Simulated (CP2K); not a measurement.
# C2H5F2In (SMILES C[CH](F)[InH][F]): GFN2-xTB

What is the vertical electron affinity of C2H5F2In at GFN2-xTB? 

Program for the calculation: CP2K 2026.2.

2 further runs of the same task are left out: 2 set aside as unsound or not needed.

## (1) Starting point

C2H5F2In: 10 atoms, total charge 0, spin state singlet. As SMILES, `C[CH](F)[InH][F]`. Geometry: a GFN2-xTB relaxation, a rough one for these elements and not checked as a minimum. This is one conformer, not always the lowest.

Bond lengths: C1–C2 1.503 Å, C2–F3 1.388 Å, C2–In4 2.287 Å, In4–F5 1.977 Å, C1–H6 1.090 Å, C1–H7 1.091 Å, C1–H8 1.093 Å, C2–H9 1.091 Å, In4–H10 1.748 Å. Some angles: C1–C2–F3 110.9°, C1–C2–In4 109.7°, F3–C2–In4 102.4°, C2–In4–F5 109.0°, C1–C2–H9 114.2°, F3–C2–H9 106.1°, In4–C2–H9 112.8°, C2–C1–H6 111.0°, C2–C1–H7 109.3°, C2–C1–H8 109.9°.

## (2) Energy and forces at GFN2-xTB

gas.inp reads:

```
&GLOBAL
  PROJECT gas
  RUN_TYPE ENERGY_FORCE
  PRINT_LEVEL MEDIUM
&END GLOBAL
&FORCE_EVAL
  METHOD QUICKSTEP
  &DFT
    CHARGE 0
    MULTIPLICITY 1
    &QS
      METHOD XTB
      EPS_DEFAULT 1.0E-10
      &XTB
        GFN_TYPE TBLITE
        &TBLITE
          METHOD GFN2
        &END TBLITE
        CHECK_ATOMIC_CHARGES F
      &END XTB
    &END QS
    &POISSON
      PERIODIC NONE
      POISSON_SOLVER ANALYTIC
    &END POISSON
    &SCF
      SCF_GUESS ATOMIC
      EPS_SCF 1.0E-06
      MAX_SCF 150
      ADDED_MOS 8
      &DIAGONALIZATION
        ALGORITHM STANDARD
      &END DIAGONALIZATION
      &MIXING
        METHOD DIRECT_P_MIXING
        ALPHA 0.4
      &END MIXING
      &SMEAR ON
        METHOD FERMI_DIRAC
        ELECTRONIC_TEMPERATURE [K] 300
      &END SMEAR
    &END SCF
    &PRINT
      &MOMENTS
        PERIODIC F
        REFERENCE COM
        MAX_MOMENT 1
      &END MOMENTS
      &MO ON
        ENERGIES T
        OCCUPATION_NUMBERS T
        NDIGITS 6
        &EACH
          QS_SCF 0
        &END EACH
        ADD_LAST NUMERIC
      &END MO
      &HIRSHFELD OFF
      &END HIRSHFELD
    &END PRINT
  &END DFT
  &SUBSYS
    &CELL
      ABC [angstrom] 11.7 12.7 11.4
      PERIODIC NONE
    &END CELL
    &COORD
      C      4.778065     4.865060     5.416065
      C      6.000075     5.454640     6.062005
      F      5.741795     5.813080     7.378185
      In     6.490535     7.468070     5.093515
      F      4.939005     8.060510     4.021815
      H      4.425795     3.994650     5.970045
      H      5.018695     4.569100     4.393825
      H      3.976435     5.607890     5.388485
      H      6.858185     4.781540     6.094585
      H      7.723565     8.705350     5.147725
    &END COORD
  &END SUBSYS
  &PRINT
    &FORCES ON
    &END FORCES
  &END PRINT
&END FORCE_EVAL
```

On the command line:

```bash
OMP_NUM_THREADS=1 cp2k.psmp gas.inp > gas.out
```

Standard output:

```text
CP2K| version string:                                       CP2K version 2026.2
[...]
 GLOBAL| Method name                                                        CP2K
[...]
 GLOBAL| Run type                                                   ENERGY_FORCE
[...]
                             - Atoms:                                         10
[...]
                             - Spherical basis functions:                     30
[...]
 Number of electrons:                                                         30
[...]
  *** SCF run converged in    16 steps ***
[...]
  Fermi energy:                                                -0.32947240136992
[...]
 TB_DIPOLE| Moment [Debye]          1.87073772      -2.91021475       0.33595204
 TB_DIPOLE| Derivative [a.u.]       0.00000000       0.00000000       0.00000000
[...]
 ENERGY| Total FORCE_EVAL ( QS ) energy [hartree]            -17.530360590186113
 FORCES| Atomic forces [hartree/bohr]
 FORCES|   Atom     x               y               z               |f|
 FORCES|      1 -3.59176939E-04  1.88605549E-04 -1.70821794E-04   4.40182021E-04
 FORCES|      2  1.16747468E-04  6.37634173E-05 -5.50817010E-05   1.43978257E-04
 FORCES|      3 -8.58366054E-06  1.38859333E-04  3.19800794E-04   3.48752264E-04
 FORCES|      4 -4.31285728E-05 -4.03329252E-06 -5.08701723E-06   4.36144355E-05
 FORCES|      5  1.53702520E-05 -2.46754054E-05 -6.11770449E-06   2.97076856E-05
 FORCES|      6 -4.16090220E-05 -1.75868781E-04  6.24567784E-05   1.91211893E-04
 FORCES|      7  2.59329354E-06 -1.73201339E-06 -1.63056497E-05   1.66011823E-05
 FORCES|      8  3.99764962E-05 -7.66474304E-05 -8.64624440E-05   1.22264889E-04
 FORCES|      9  2.54787306E-04 -1.44323157E-04 -4.76105883E-05   2.96669029E-04
 FORCES|     10  2.30233789E-05  3.60517805E-05  5.22932599E-06   4.30946946E-05
 FORCES| Sum    -1.73445243E-16  9.95704170E-17  1.77658384E-16
 FORCES| Total atomic force                                       2.67507050E-16
[...]
```

Wall time 0.91 s (1 thread of Intel Xeon Platinum 8488C (Sapphire Rapids), shared host); peak memory 0.19 GiB.

## (3) The doublet anion, same level

mol.inp reads:

```
&FORCE_EVAL
   METHOD QS
   &DFT
      CHARGE -1
      MULTIPLICITY 2
      LSD T
      &QS
         METHOD XTB
         EPS_DEFAULT 1.0E-10
         &XTB
            GFN_TYPE TBLITE
            &TBLITE
               METHOD GFN2
            &END TBLITE
            CHECK_ATOMIC_CHARGES F
         &END XTB
      &END QS
      &POISSON
         PERIODIC NONE
         POISSON_SOLVER ANALYTIC
      &END POISSON
      &SCF
         SCF_GUESS ATOMIC
         EPS_SCF 1.0E-06
         MAX_SCF 150
         ADDED_MOS 4
         &DIAGONALIZATION
            ALGORITHM STANDARD
         &END DIAGONALIZATION
         &MIXING
            METHOD DIRECT_P_MIXING
            ALPHA 0.4
         &END MIXING
         &SMEAR ON
            METHOD FERMI_DIRAC
            ELECTRONIC_TEMPERATURE [K] 300
         &END SMEAR
      &END SCF
      &PRINT
         &MOMENTS
            PERIODIC F
            REFERENCE COM
            MAX_MOMENT 1
         &END MOMENTS
         &MO ON
            ENERGIES T
            OCCUPATION_NUMBERS T
            NDIGITS 6
            &EACH
               QS_SCF 0
            &END EACH
            ADD_LAST NUMERIC
         &END MO
         &HIRSHFELD OFF
         &END HIRSHFELD
      &END PRINT
   &END DFT
   &SUBSYS
      &CELL
         ABC [angstrom] 11.7 12.7 11.4
         PERIODIC NONE
      &END CELL
      &COORD
         C      4.778065     4.865060     5.416065
         C      6.000075     5.454640     6.062005
         F      5.741795     5.813080     7.378185
         In     6.490535     7.468070     5.093515
         F      4.939005     8.060510     4.021815
         H      4.425795     3.994650     5.970045
         H      5.018695     4.569100     4.393825
         H      3.976435     5.607890     5.388485
         H      6.858185     4.781540     6.094585
         H      7.723565     8.705350     5.147725
      &END COORD
   &END SUBSYS
   &PRINT
      &FORCES ON
      &END FORCES
   &END PRINT
&END FORCE_EVAL
&GLOBAL
   PROJECT mol
   RUN_TYPE ENERGY_FORCE
   PRINT_LEVEL MEDIUM
&END GLOBAL
```

On the command line:

```bash
OMP_NUM_THREADS=1 cp2k.psmp -i mol.inp -o mol.out
```

Standard output:

```text
CP2K| version string:                                       CP2K version 2026.2
[...]
 GLOBAL| Method name                                                        CP2K
[...]
 GLOBAL| Run type                                                   ENERGY_FORCE
[...]
                             - Atoms:                                         10
[...]
                             - Spherical basis functions:                     30
[...]
 Number of electrons:                                                         16
[...]
  *** SCF run converged in    13 steps ***
[...]
  Fermi energy:                                                -0.07525635109631
[...]
 TB_DIPOLE| Moment [Debye]          0.94298834      -2.08598490      -0.02387725
 TB_DIPOLE| Derivative [a.u.]       0.00000000       0.00000000       0.00000000
[...]
 ENERGY| Total FORCE_EVAL ( QS ) energy [hartree]            -17.720481242431415
 FORCES| Atomic forces [hartree/bohr]
 FORCES|   Atom     x               y               z               |f|
 FORCES|      1 -1.02816633E-03 -3.39937522E-03  3.66969625E-03   5.10681393E-03
 FORCES|      2 -2.74068967E-03 -2.12746520E-02 -1.01674970E-02   2.37381590E-02
 FORCES|      3 -5.98795301E-03 -1.89107219E-04  2.20008388E-02   2.28019352E-02
 FORCES|      4  5.48575144E-03 -1.03839832E-02 -3.25682271E-03   1.21871846E-02
 FORCES|      5 -2.44159677E-02  1.19646101E-02 -1.67220518E-02   3.19205011E-02
 FORCES|      6 -5.12940415E-03 -6.17333582E-03  3.21524985E-04   8.03269820E-03
 FORCES|      7  1.42653956E-04  1.26990354E-03  1.72409643E-03   2.14604605E-03
 FORCES|      8  3.31511113E-03 -1.43330018E-03 -2.52236118E-04   3.62048813E-03
 FORCES|      9 -1.12809589E-03 -9.27742766E-03  2.83679413E-03   9.76681449E-03
 FORCES|     10  3.14867602E-02  3.88966677E-02 -1.54342927E-04   5.00438872E-02
 FORCES| Sum     6.24500451E-17  4.85722573E-17  3.21953835E-16
 FORCES| Total atomic force                                       3.31532116E-16
[...]
```

It took 0.95 s on 1 thread of Intel Xeon Platinum 8488C (Sapphire Rapids), shared host; peak memory 0.19 GiB.

## (4) Outcome

At GFN2-xTB:

```
                                                   quantity         value
                             singlet C2H5F2In: total energy  -17.53036 Eh
singlet C2H5F2In: dipole moment (from atomic charges alone)        3.48 D
                              singlet C2H5F2In: HOMO energy     -11.06 eV
                              singlet C2H5F2In: LUMO energy      -8.07 eV
                            singlet C2H5F2In: HOMO–LUMO gap       2.99 eV
                 singlet C2H5F2In: largest force on an atom    0.023 eV/Å
                                doublet anion: total energy  -17.72048 Eh
          doublet anion: HOMO energy (highest over α and β)      -2.26 eV
           doublet anion: LUMO energy (lowest over α and β)      -1.84 eV
                    doublet anion: largest force on an atom    2.573 eV/Å
          vertical electron affinity (to the doublet anion)      5.173 eV
```

At fixed nuclei the extra electron is bound by 5.17 eV (119 kcal/mol). A minimal valence basis can't be trusted even for the sign of an electron affinity. xTB total energies overstate such differences by several eV unless an empirical shift is taken off; none is applied here. The dipole (singlet C2H5F2In) comes from point charges on the atoms alone, without atomic dipoles, so it is partial.
